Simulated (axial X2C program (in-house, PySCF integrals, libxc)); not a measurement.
# MoB⁻: properties at the nuclei

Aim: properties at the nuclei of MoB⁻, with spin–orbit coupling in the Hamiltonian from the start.

Program: an in-house X2C program for linear molecules on PySCF integrals. Level of theory: two-component X2C with atomic mean-field terms, Mo dyall-acv3z, B dyall-av3z. These are calculated values, not measurements.

**1. The job**

task.json

```json
{
 "zs": [
  42,
  5
 ],
 "q": -1,
 "bas": [
  "dyall-acv3z",
  "dyall-av3z"
 ],
 "r0": 2.23,
 "levels": [
  "PBE0",
  "HF",
  "PBE50",
  "B3LYP",
  "BHandHLYP"
 ],
 "nst": 3
}
```

Keys: zs atomic numbers; q charge; bas basis sets; r0 starting distance in Å; levels methods (HF also brings MP2); nst determinants followed.

Run with:

```
python soeom.py task.json out
```

Nuclei are Gaussian, cores are contracted, and the Gaunt term is on.

**2. Expectation values, lowest determinant**

R = 1.956 Å. State: Ω = 2 (excess of +ω over −ω: 2 × ω = 1/2, ω = -3/2, ω = 5/2).

Output of the PBE0 run:

```text
two-component X2C + atomic mean field  PBE0
basis functions 221  fitting functions 1047  grid points 5077
iter        total energy     max residual
   1      -4071.240348908     3.84e-06
   2      -4071.240348910     6.60e-06
   3      -4071.240348912     3.26e-06
converged
one-electron -5736.20336029  Coulomb 1738.60220085  exact exchange -31.61156737  xc functional -96.94162608  nuclear repulsion 56.81350424  atomic mean-field constant -1.89950027
```

The highest occupied spinor is 49% B p, 41% Mo d, 6% Mo p.

```csv
level,Eeff magnitude (GV/cm),Ws magnitude Mo (kHz),A∥/gI Mo (MHz),qzz Mo (a.u.),A∥/gI B (MHz),qzz B (a.u.)
PBE0,2.7,0.666,525,-0.36,23,0.13
HF,3.63,0.898,68.1,-0.24,8.47,0.25
PBE50,3.03,0.749,442,-0.22,20.2,0.15
B3LYP,2.74,0.666,562,-0.46,24.8,0.12
BHandHLYP,3.12,0.764,455,-0.25,19.7,0.15
```

Eeff is the effective electric field on the electron dipole moment in this Ω state and Ws the scalar–pseudoscalar constant (defined with the proton number Z and per Ω); A∥ is the parallel hyperfine constant, which follows by multiplying with the nuclear g factor gI = μI/(I μN); qzz is the electric field gradient, eQq0 = 234.96 MHz × Q/barn × qzz. The operators were transformed with the bare-nucleus X2C matrices.

**3. Expectation values, a higher determinant**

R = 1.956 Å. State: Ω = 3 (excess of +ω over −ω: ω = 1/2, ω = 5/2), 0.26 eV above the lowest in the PBE0 search for states (made at or near this distance, with looser thresholds).

Output of the PBE0 run:

```text
two-component X2C + atomic mean field  PBE0
basis functions 221  fitting functions 1047  grid points 5077
iter        total energy     max residual
   1      -4071.230911104     3.03e-06
   2      -4071.230911104     9.42e-06
converged
one-electron -5735.64161013  Coulomb 1738.03138404  exact exchange -31.60659910  xc functional -96.92808988  nuclear repulsion 56.81350424  atomic mean-field constant -1.89950027
```

The highest occupied spinor is 34% Mo p, 30% B p, 19% Mo s.

```csv
level,Eeff magnitude (GV/cm),Ws magnitude Mo (kHz),A∥/gI Mo (MHz),qzz Mo (a.u.),A∥/gI B (MHz),qzz B (a.u.)
PBE0,3.38,0.551,260,-1.26,8.84,-0.27
HF,3.69,0.627,-77.4,-2.44,-14.5,-0.31
PBE50,4.1,0.681,153,-1.43,5.33,-0.28
B3LYP,2.96,0.469,308,-1.15,10.9,-0.27
BHandHLYP,4,0.655,164,-1.16,5.58,-0.29
```

**4. Expectation values, a higher determinant**

R = 1.956 Å. State: Ω = 1 (excess of +ω over −ω: ω = -3/2, ω = 5/2), 0.29 eV above the lowest in the PBE0 search for states (made at or near this distance, with looser thresholds).

Output of the PBE0 run:

```text
two-component X2C + atomic mean field  PBE0
basis functions 221  fitting functions 1047  grid points 5077
iter        total energy     max residual
   1      -4071.229759033     5.47e-06
   2      -4071.229759039     6.59e-06
   3      -4071.229759041     4.05e-06
converged
one-electron -5735.62675923  Coulomb 1738.01839856  exact exchange -31.60700191  xc functional -96.92840044  nuclear repulsion 56.81350424  atomic mean-field constant -1.89950027
```

The highest occupied spinor is 35% Mo p, 29% B p, 20% Mo s.

```csv
level,Eeff magnitude (GV/cm),Ws magnitude Mo (kHz),A∥/gI Mo (MHz),qzz Mo (a.u.),A∥/gI B (MHz),qzz B (a.u.)
PBE0,3.36,1.64,529,-1.26,-46.9,-0.26
HF,3.78,1.92,-348,-2.45,-141,-0.30
PBE50,4.12,2.05,261,-1.44,-65.5,-0.27
B3LYP,2.9,1.37,641,-1.14,-36.7,-0.27
BHandHLYP,3.97,1.95,282,-1.16,-61.5,-0.29
```

**5. Summary of results**

| quantity | value |
| --- | --- |
| lowest determinant | Ω = 2 (excess of +ω over −ω: 2 × ω = 1/2, ω = -3/2, ω = 5/2) |
| Eeff magnitude (GV/cm), PBE0 | 2.7 |
| Ws magnitude Mo (kHz), PBE0 | 0.666 |
| A∥/gI Mo (MHz), PBE0 | 525 |
| qzz Mo (a.u.), PBE0 | -0.36 |
| higher determinant | Ω = 3 (excess of +ω over −ω: ω = 1/2, ω = 5/2) |
| Eeff magnitude (GV/cm), PBE0, higher determinant | 3.38 |
| Ws magnitude Mo (kHz), PBE0, higher determinant | 0.551 |
| A∥/gI Mo (MHz), PBE0, higher determinant | 260 |
| qzz Mo (a.u.), PBE0, higher determinant | -1.26 |
| higher determinant | Ω = 1 (excess of +ω over −ω: ω = -3/2, ω = 5/2) |
| Eeff magnitude (GV/cm), PBE0, higher determinant | 3.36 |
| Ws magnitude Mo (kHz), PBE0, higher determinant | 1.64 |
| A∥/gI Mo (MHz), PBE0, higher determinant | 529 |
| qzz Mo (a.u.), PBE0, higher determinant | -1.26 |

In the first state, the effective field runs from 2.7 to 3.63 GV/cm over the mean-field levels. The expectation values come from single determinants, which for open shells can mix terms of unlike spin or miss the lowest Ω, so a determinant need not be a state. Eeff is the effective electric field on the electron dipole moment in this Ω state and Ws the scalar–pseudoscalar constant (defined with the proton number Z and per Ω); A∥ is the parallel hyperfine constant, which follows by multiplying with the nuclear g factor gI = μI/(I μN); qzz is the electric field gradient, eQq0 = 234.96 MHz × Q/barn × qzz. The operators were transformed with the bare-nucleus X2C matrices.

Run times: 3 timed runs behind this (inputs of 2 atoms) took 4.3 to 5.4 s of wall time each, on one thread of Arm Neoverse V2. The hosts were shared, so the times are rough.
